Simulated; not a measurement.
# Cl3F2H3PTa: reaction (ligand exchange)

Wanted: the energy profile along the reaction (ligand exchange), from relaxed end points and a band of images. Meant to form: Ta1–P7, H10–Cl2; to break: Ta1–Cl2, H10–P7. The start is a guess near the saddle point, from which both ends are pulled out.

All numbers below are computed with an electronic-structure code (RKS PBE/def2-SVP).

### 1 Starting point

Bond lengths: Ta1–Cl2 2.820 Å, Ta1–F3 1.930 Å, Ta1–Cl4 2.470 Å, Ta1–Cl5 2.470 Å, Ta1–F6 1.930 Å, Ta1–P7 2.820 Å, Cl5–P7 2.462 Å, P7–H8 1.420 Å, P7–H9 1.420 Å. Angles (14 of 22 angles, heavy atoms first): Cl2–Ta1–F3 90.0°, Cl2–Ta1–Cl4 90.0°, Cl2–Ta1–Cl5 120.0°, Cl2–Ta1–F6 120.0°, Cl2–Ta1–P7 71.6°, F3–Ta1–Cl4 180.0°, F3–Ta1–Cl5 90.0°, F3–Ta1–F6 90.0°, F3–Ta1–P7 115.6°, Cl4–Ta1–Cl5 90.0°, Cl4–Ta1–F6 90.0°, Cl4–Ta1–P7 64.4°, Cl5–Ta1–F6 120.0°, Cl5–Ta1–P7 55.0°.

Structure file:

```xyz
10

Ta    0.0000    0.0000    0.0000
Cl    2.8200    0.0000    0.0000
F     0.0000    0.0000    1.9300
Cl    0.0000    0.0000   -2.4700
Cl   -1.2350    2.1390    0.0000
F    -0.9650   -1.6714    0.0000
P     0.8892    2.3817   -1.2203
H     2.0243    2.1055   -2.0276
H    -0.1481    2.9153   -2.0300
H     2.2402    1.3996   -0.7171
```

### 2 A restrained relaxation towards end A

Springs on the bonds that form and break draw the guess towards this end; the thresholds are loose.

Contents of input.yaml:

```yaml
crystal:
  periodic: [false, false, false]
  atoms:
    - { symbol: Ta, position_ang: [0.0, 0.0, 0.0] }
    - { symbol: Cl, position_ang: [2.82, 0.0, 0.0] }
    - { symbol: F, position_ang: [0.0, 0.0, 1.93] }
    - { symbol: Cl, position_ang: [0.0, 0.0, -2.47] }
    - { symbol: Cl, position_ang: [-1.235, 2.139, 0.0] }
    - { symbol: F, position_ang: [-0.965, -1.6714, 0.0] }
    - { symbol: P, position_ang: [0.8892, 2.3817, -1.2203] }
    - { symbol: H, position_ang: [2.0243, 2.1055, -2.0276] }
    - { symbol: H, position_ang: [-0.1481, 2.9153, -2.03] }
    - { symbol: H, position_ang: [2.2402, 1.3996, -0.7171] }
basis:
  gaussian: { orbitals: def2-SVP }
hamiltonian:
  xc: pbe
relax:
  f_tol: 0.15
  max_steps: 25
  restrain:
    - { distance: [0, 6], at: 3.72, k: 30.0 }
    - { distance: [9, 1], at: 2.57, k: 30.0 }
    - { distance: [0, 1], at: 2.47, k: 30.0 }
    - { distance: [9, 6], at: 1.42, k: 30.0 }
```

Started as:

```bash
dft run input.yaml --threads 4 --pin off --max-ram 5120MiB --backend cpu --events-out ev --progress --plain --runs-dir out
```

The program printed, shortened:

```text
Warning: RAYON_NUM_THREADS=4 ignored (pool sized by the plan → 4); use --threads N
[...]
Functional definition: PBE
[...]
1566 factors; their error is unknown
[...]
mean field -53851.37575724 eV, -1979.0015573050 hartree, gradient 2.5e-5 eV, S^2 0.000000; 4 other end points of the search recorded, 0 dependent functions left out
[...]
reference -53851.37581843 eV, -1979.0015595539 hartree; 50, 50 occupied and 97, 97 virtual orbitals, 1566 factors
relax step   1: F+E_penalty+E_count = -53851.37575724 eV  Δ(F+E_penalty+E_count) = +0.000e0 eV  max|allowed force component| = 2.151e0 eV/Å  E_restraint = 27.55259555 eV  max|allowed force component, restraints' pulls added| = 2.652e1 eV/Å  Δτ_max = 0.0000 Å  (117 SCF iters, accepted)
[...]
relax step   7: F+E_penalty+E_count = -53856.18327072 eV  Δ(F+E_penalty+E_count) = -2.331e-1 eV  max|allowed force component| = 1.278e0 eV/Å  E_restraint = 0.04266164 eV  max|allowed force component, restraints' pulls added| = 1.109e0 eV/Å  Δτ_max = 0.1828 Å  (36 SCF iters, accepted)
[...]
relax step   9: F+E_penalty+E_count = -53856.26429349 eV  Δ(F+E_penalty+E_count) = -3.844e-2 eV  max|allowed force component| = 1.167e0 eV/Å  E_restraint = 0.02889885 eV  max|allowed force component, restraints' pulls added| = 1.538e-1 eV/Å  Δτ_max = 0.2000 Å  (37 SCF iters, accepted)
[...]
relax step  10: F+E_penalty+E_count = -53856.28793288 eV  Δ(F+E_penalty+E_count) = -2.364e-2 eV  max|allowed force component| = 1.154e0 eV/Å  E_restraint = 0.02954941 eV  max|allowed force component, restraints' pulls added| = 5.804e-1 eV/Å  Δτ_max = 0.1948 Å  (37 SCF iters, accepted)
  distance Ta 0 - P 6 = 3.7328 Å
```

### 3 More of the same log: pulled along the bonds that form and break, towards end A

Output, continued:

```text
  distance H 9 - Cl 1 = 2.5833 Å
  distance Ta 0 - Cl 1 = 2.4314 Å
  distance H 9 - P 6 = 1.4318 Å
these checks for a lower state are left out or cut short: starts, cluster_reference, orbital_swaps, neighbouring_geometries, increment
1566 factors; their error is unknown
mean field evaluation 128: about -53856.3008 eV, gradient 1.2e-5 eV
mean field -53856.30079361 eV, -1979.1825490534 hartree, gradient 1.2e-5 eV, S^2 0.000000; 0 other end points of the search recorded, 0 dependent functions left out
the calculation of the forces begins
reference -53856.30085726 eV, -1979.1825513923 hartree; 50, 50 occupied and 97, 97 virtual orbitals, 1566 factors
relax step  11: F+E_penalty+E_count = -53856.30079361 eV  Δ(F+E_penalty+E_count) = -1.286e-2 eV  max|allowed force component| = 1.160e0 eV/Å  E_restraint = 0.02263703 eV  max|allowed force component, restraints' pulls added| = 5.541e-1 eV/Å  Δτ_max = 0.1281 Å  (38 SCF iters, accepted)
  distance Ta 0 - P 6 = 3.7284 Å
  distance H 9 - Cl 1 = 2.5831 Å
  distance Ta 0 - Cl 1 = 2.4352 Å
  distance H 9 - P 6 = 1.4276 Å
these checks for a lower state are left out or cut short: starts, cluster_reference, orbital_swaps, neighbouring_geometries, increment
1566 factors; their error is unknown
mean field -53856.31422755 eV, -1979.1830427415 hartree, gradient 2.7e-5 eV, S^2 0.000000; 0 other end points of the search recorded, 0 dependent functions left out
the calculation of the forces begins
reference -53856.31429121 eV, -1979.1830450809 hartree; 50, 50 occupied and 97, 97 virtual orbitals, 1566 factors
relax step  12: F+E_penalty+E_count = -53856.31422755 eV  Δ(F+E_penalty+E_count) = -1.343e-2 eV  max|allowed force component| = 1.177e0 eV/Å  E_restraint = 0.01886972 eV  max|allowed force component, restraints' pulls added| = 4.169e-1 eV/Å  Δτ_max = 0.1596 Å  (36 SCF iters, accepted)
  distance Ta 0 - P 6 = 3.7211 Å
  distance H 9 - Cl 1 = 2.5736 Å
  distance Ta 0 - Cl 1 = 2.4354 Å
  distance H 9 - P 6 = 1.4271 Å
these checks for a lower state are left out or cut short: starts, cluster_reference, orbital_swaps, neighbouring_geometries, increment
1566 factors; their error is unknown
mean field -53856.32969739 eV, -1979.1836112476 hartree, gradient 1.4e-5 eV, S^2 0.000000; 0 other end points of the search recorded, 0 dependent functions left out
the calculation of the forces begins
reference -53856.32976104 eV, -1979.1836135868 hartree; 50, 50 occupied and 97, 97 virtual orbitals, 1566 factors
relax step  13: F+E_penalty+E_count = -53856.32969739 eV  Δ(F+E_penalty+E_count) = -1.547e-2 eV  max|allowed force component| = 1.150e0 eV/Å  E_restraint = 0.02590646 eV  max|allowed force component, restraints' pulls added| = 3.213e-1 eV/Å  Δτ_max = 0.1134 Å  (39 SCF iters, accepted)
  distance Ta 0 - P 6 = 3.7198 Å
  distance H 9 - Cl 1 = 2.5703 Å
  distance Ta 0 - Cl 1 = 2.4304 Å
  distance H 9 - P 6 = 1.4327 Å
these checks for a lower state are left out or cut short: starts, cluster_reference, orbital_swaps, neighbouring_geometries, increment
1566 factors; their error is unknown
mean field -53856.33563578 eV, -1979.1838294797 hartree, gradient 2.4e-5 eV, S^2 0.000000; 0 other end points of the search recorded, 0 dependent functions left out
the calculation of the forces begins
reference -53856.33569947 eV, -1979.1838318201 hartree; 50, 50 occupied and 97, 97 virtual orbitals, 1566 factors
relax step  14: F+E_penalty+E_count = -53856.33563578 eV  Δ(F+E_penalty+E_count) = -5.938e-3 eV  max|allowed force component| = 1.162e0 eV/Å  E_restraint = 0.02717148 eV  max|allowed force component, restraints' pulls added| = 1.737e-1 eV/Å  Δτ_max = 0.0327 Å  (33 SCF iters, accepted)
  distance Ta 0 - P 6 = 3.7223 Å
  distance H 9 - Cl 1 = 2.5770 Å
  distance Ta 0 - Cl 1 = 2.4305 Å
  distance H 9 - P 6 = 1.4342 Å
these checks for a lower state are left out or cut short: starts, cluster_reference, orbital_swaps, neighbouring_geometries, increment
1566 factors; their error is unknown
mean field -53856.33570873 eV, -1979.1838321603 hartree, gradient 6.8e-6 eV, S^2 0.000000; 0 other end points of the search recorded, 0 dependent functions left out
the calculation of the forces begins
reference -53856.33577239 eV, -1979.1838344997 hartree; 50, 50 occupied and 97, 97 virtual orbitals, 1566 factors
relax step  15: F+E_penalty+E_count = -53856.33570873 eV  Δ(F+E_penalty+E_count) = -7.294e-5 eV  max|allowed force component| = 1.081e0 eV/Å  E_restraint = 0.02312768 eV  max|allowed force component, restraints' pulls added| = 1.786e-1 eV/Å  Δτ_max = 0.1435 Å  (33 SCF iters, accepted)
  distance Ta 0 - P 6 = 3.7194 Å
  distance H 9 - Cl 1 = 2.5759 Å
  distance Ta 0 - Cl 1 = 2.4329 Å
  distance H 9 - P 6 = 1.4315 Å
these checks for a lower state are left out or cut short: starts, cluster_reference, orbital_swaps, neighbouring_geometries, increment
1566 factors; their error is unknown
mean field evaluation 160: about -53856.4216 eV, gradient 2.6e-1 eV
mean field -53856.34021280 eV, -1979.1839976820 hartree, gradient 1.1e-5 eV, S^2 0.000000; 0 other end points of the search recorded, 0 dependent functions left out
the calculation of the forces begins
reference -53856.34027650 eV, -1979.1840000228 hartree; 50, 50 occupied and 97, 97 virtual orbitals, 1566 factors
relax step  16: F+E_penalty+E_count = -53856.34021280 eV  Δ(F+E_penalty+E_count) = -4.504e-3 eV  max|allowed force component| = 1.076e0 eV/Å  E_restraint = 0.03640980 eV  max|allowed force component, restraints' pulls added| = 8.548e-1 eV/Å  Δτ_max = 0.1965 Å  (33 SCF iters, rejected (line search))
  distance Ta 0 - P 6 = 3.7209 Å
  distance H 9 - Cl 1 = 2.5843 Å
  distance Ta 0 - Cl 1 = 2.4342 Å
  distance H 9 - P 6 = 1.4506 Å
these checks for a lower state are left out or cut short: starts, cluster_reference, orbital_swaps, neighbouring_geometries, increment
1566 factors; their error is unknown
mean field -53856.34119043 eV, -1979.1840336089 hartree, gradient 1.1e-5 eV, S^2 0.000000; 0 other end points of the search recorded, 0 dependent functions left out
the calculation of the forces begins
reference -53856.34125421 eV, -1979.1840359532 hartree; 50, 50 occupied and 97, 97 virtual orbitals, 1566 factors
relax step  17: F+E_penalty+E_count = -53856.34119043 eV  Δ(F+E_penalty+E_count) = -5.482e-3 eV  max|allowed force component| = 1.086e0 eV/Å  E_restraint = 0.02603355 eV  max|allowed force component, restraints' pulls added| = 1.066e-1 eV/Å  Δτ_max = 0.0912 Å  (33 SCF iters, accepted)
  distance Ta 0 - P 6 = 3.7203 Å
  distance H 9 - Cl 1 = 2.5766 Å
  distance Ta 0 - Cl 1 = 2.4316 Å
  distance H 9 - P 6 = 1.4348 Å
1566 factors; their error is unknown
mean field evaluation 192: about -53856.3412 eV, gradient 2.0e-4 eV
mean field -53856.34119043 eV, -1979.1840336089 hartree, gradient 1.1e-5 eV, S^2 0.000000; 1 other end points of the search recorded, 0 dependent functions left out
the calculation of the forces begins
reference -53856.34125421 eV, -1979.1840359532 hartree; 50, 50 occupied and 97, 97 virtual orbitals, 1566 factors
Total energy: -53856.34125421 eV, -1979.1840359532 hartree
Atom 0 at    -0.069038    -0.166793    -0.059735 Å, force     1.085970    -0.363339    -0.088217 eV/Å
Atom 1 at     2.281632    -0.690152    -0.396149 Å, force    -1.039846     0.075579     0.164469 eV/Å
Atom 2 at     0.493639     0.520838     1.611898 Å, force     0.004024     0.018425    -0.007475 eV/Å
Atom 3 at    -0.400054    -0.496827    -2.348882 Å, force     0.000525     0.013123     0.001412 eV/Å
Atom 4 at    -1.724567     1.462433    -0.045606 Å, force     0.020323     0.012354    -0.013728 eV/Å
Atom 5 at    -0.869979    -1.714818     0.569242 Å, force    -0.006072     0.028449    -0.024839 eV/Å
Atom 6 at     1.400433     3.081913    -1.121562 Å, force    -0.003764     0.448953    -0.168061 eV/Å
Atom 7 at     2.559784     2.805465    -1.934369 Å, force    -0.011067     0.005508     0.008162 eV/Å
Atom 8 at     0.502461     2.728891    -2.190125 Å, force     0.005039    -0.002653    -0.002755 eV/Å
Atom 9 at     1.451290     1.738750    -0.619713 Å, force    -0.055133    -0.236399     0.131031 eV/Å
Dipole moment:    -0.025095     0.134704    -0.205369 e Å
```

Wall time 88 s (4 threads of Arm Neoverse N1, shared host); peak memory 0.25 GiB.

Step by step:

| step | energy from step 1 (eV) | largest force component (eV/Å) |
| --- | --- | --- |
| 1 | 0.0000 | 2.1509 |
| 2 | 0.1120 | 3.6082 |
| 3 | -0.6008 | 4.0630 |
| 4 | -1.9459 | 3.4568 |
| 5 | -3.7340 | 1.6998 |
| 6 | -4.5744 | 1.4056 |
| 7 | -4.8075 | 1.2784 |
| 8 | -4.8501 | 1.2233 |
| 9 | -4.8885 | 1.1667 |
| 10 | -4.9122 | 1.1539 |
| 11 | -4.9250 | 1.1598 |
| 12 | -4.9385 | 1.1770 |
| 13 | -4.9539 | 1.1500 |
| 14 | -4.9599 | 1.1619 |
| 15 | -4.9600 | 1.0808 |
| 16x | -4.9645 | 1.0757 |
| 17 | -4.9654 | 1.0860 |

Step 1 is the start. 1 step was tried and not accepted (marked x). Energies and forces in the table leave out the springs, which the log lists apart; the run stops on the force with the springs' pull added.

After: Bond lengths: Ta1–Cl2 2.432 Å, Ta1–F3 1.893 Å, Ta1–Cl4 2.336 Å, Ta1–Cl5 2.323 Å, Ta1–F6 1.853 Å, P7–H8 1.443 Å, P7–H9 1.440 Å, P7–H10 1.435 Å. Angles: Cl2–Ta1–F3 85.0°, Cl2–Ta1–Cl4 88.3°, Cl2–Ta1–Cl5 147.2°, Cl2–Ta1–F6 106.6°, F3–Ta1–Cl4 163.5°, F3–Ta1–Cl5 87.2°, F3–Ta1–F6 97.6°, Cl4–Ta1–Cl5 90.2°, Cl4–Ta1–F6 98.8°, Cl5–Ta1–F6 106.0°, H8–P7–H9 92.1°, H8–P7–H10 89.4°, H9–P7–H10 93.0°.

Pairs that crossed the distance rule for bonds on the way: came closer P7–H10; moved apart Ta1–P7, Cl5–P7.

### 4 Relaxing end A

It starts where the restrained run ended.

Contents of input.yaml:

```yaml
crystal:
  periodic: [false, false, false]
  atoms:
    - { symbol: Ta, position_ang: [-0.069038, -0.166793, -0.059735] }
    - { symbol: Cl, position_ang: [2.281632, -0.690152, -0.396149] }
    - { symbol: F, position_ang: [0.493639, 0.520838, 1.611898] }
    - { symbol: Cl, position_ang: [-0.400054, -0.496827, -2.348882] }
    - { symbol: Cl, position_ang: [-1.724567, 1.462433, -0.045606] }
    - { symbol: F, position_ang: [-0.869979, -1.714818, 0.569242] }
    - { symbol: P, position_ang: [1.400433, 3.081913, -1.121562] }
    - { symbol: H, position_ang: [2.559784, 2.805465, -1.934369] }
    - { symbol: H, position_ang: [0.502461, 2.728891, -2.190125] }
    - { symbol: H, position_ang: [1.45129, 1.73875, -0.619713] }
basis:
  gaussian: { orbitals: def2-SVP }
hamiltonian:
  xc: pbe
relax:
  f_tol: 0.03
  max_steps: 50
output:
  orbitals: {}
```

Started as:

```bash
dft run input.yaml --threads 4 --pin off --max-ram 5120MiB --backend cpu --events-out ev --progress --plain --runs-dir out
```

The program printed, shortened:

```text
Warning: RAYON_NUM_THREADS=4 ignored (pool sized by the plan → 4); use --threads N
[...]
[... 1 set-up line as earlier in the session ...]
[...]
1566 factors; their error is unknown
[...]
mean field -53856.34120380 eV, -1979.1840341004 hartree, gradient 1.8e-5 eV, S^2 0.000000; 0 other end points of the search recorded, 0 dependent functions left out
[...]
reference -53856.34126770 eV, -1979.1840364487 hartree; 50, 50 occupied and 97, 97 virtual orbitals, 1566 factors
[...]
Atom 5 at    -1.023019    -2.214914     0.615290 Å, force     0.001447     0.002816    -0.000749 eV/Å
Atom 6 at     1.979243     3.714955    -1.773376 Å, force    -0.009667    -0.017532     0.013143 eV/Å
Atom 7 at     2.397819     2.392613    -2.166980 Å, force    -0.002876     0.010818     0.002353 eV/Å
Atom 8 at     0.583923     3.375009    -1.902535 Å, force     0.012623     0.002713     0.002316 eV/Å
Atom 9 at     1.992868     3.362806    -0.374624 Å, force     0.000887     0.005562    -0.015742 eV/Å
Dipole moment:    -0.011480    -0.025863     0.003998 e Å
```

It took 2.5 min on 4 threads of Arm Neoverse N1, shared host; peak memory 0.24 GiB.

Relaxation path, one in 2:

| step | energy from step 1 (eV) | largest force component (eV/Å) |
| --- | --- | --- |
| 1 | 0.0000 | 1.0854 |
| 3 | -0.0978 | 0.1687 |
| 5 | -0.1091 | 0.1687 |
| 7 | -0.1239 | 0.3366 |
| 9 | -0.1621 | 0.8382 |
| 11 | -0.2228 | 0.4309 |
| 13 | -0.2393 | 0.7673 |
| 15 | -0.2486 | 0.0497 |
| 17 | -0.2495 | 0.1095 |
| 19x | -0.2498 | 0.1908 |
| 21 | -0.2532 | 0.0731 |
| 23 | -0.2561 | 0.1336 |
| 25x | -0.2577 | 0.2196 |
| 27 | -0.2605 | 0.0934 |
| 29 | -0.2614 | 0.0888 |
| 31 | -0.2622 | 0.0121 |
| 33 | -0.2625 | 0.0175 |

Step 1 is the start. 3 steps were tried and not accepted (marked x).

After: Bond lengths: Ta1–Cl2 2.298 Å, Ta1–F3 1.898 Å, Ta1–Cl4 2.343 Å, Ta1–Cl5 2.298 Å, Ta1–F6 1.872 Å, P7–H8 1.442 Å, P7–H9 1.442 Å, P7–H10 1.442 Å. Angles: Cl2–Ta1–F3 90.2°, Cl2–Ta1–Cl4 92.7°, Cl2–Ta1–Cl5 117.1°, Cl2–Ta1–F6 121.4°, F3–Ta1–Cl4 174.4°, F3–Ta1–Cl5 90.2°, F3–Ta1–F6 86.1°, Cl4–Ta1–Cl5 92.7°, Cl4–Ta1–F6 88.2°, Cl5–Ta1–F6 121.4°, H8–P7–H9 92.3°, H8–P7–H10 92.2°, H9–P7–H10 92.2°.

[end of part 1 of 4]
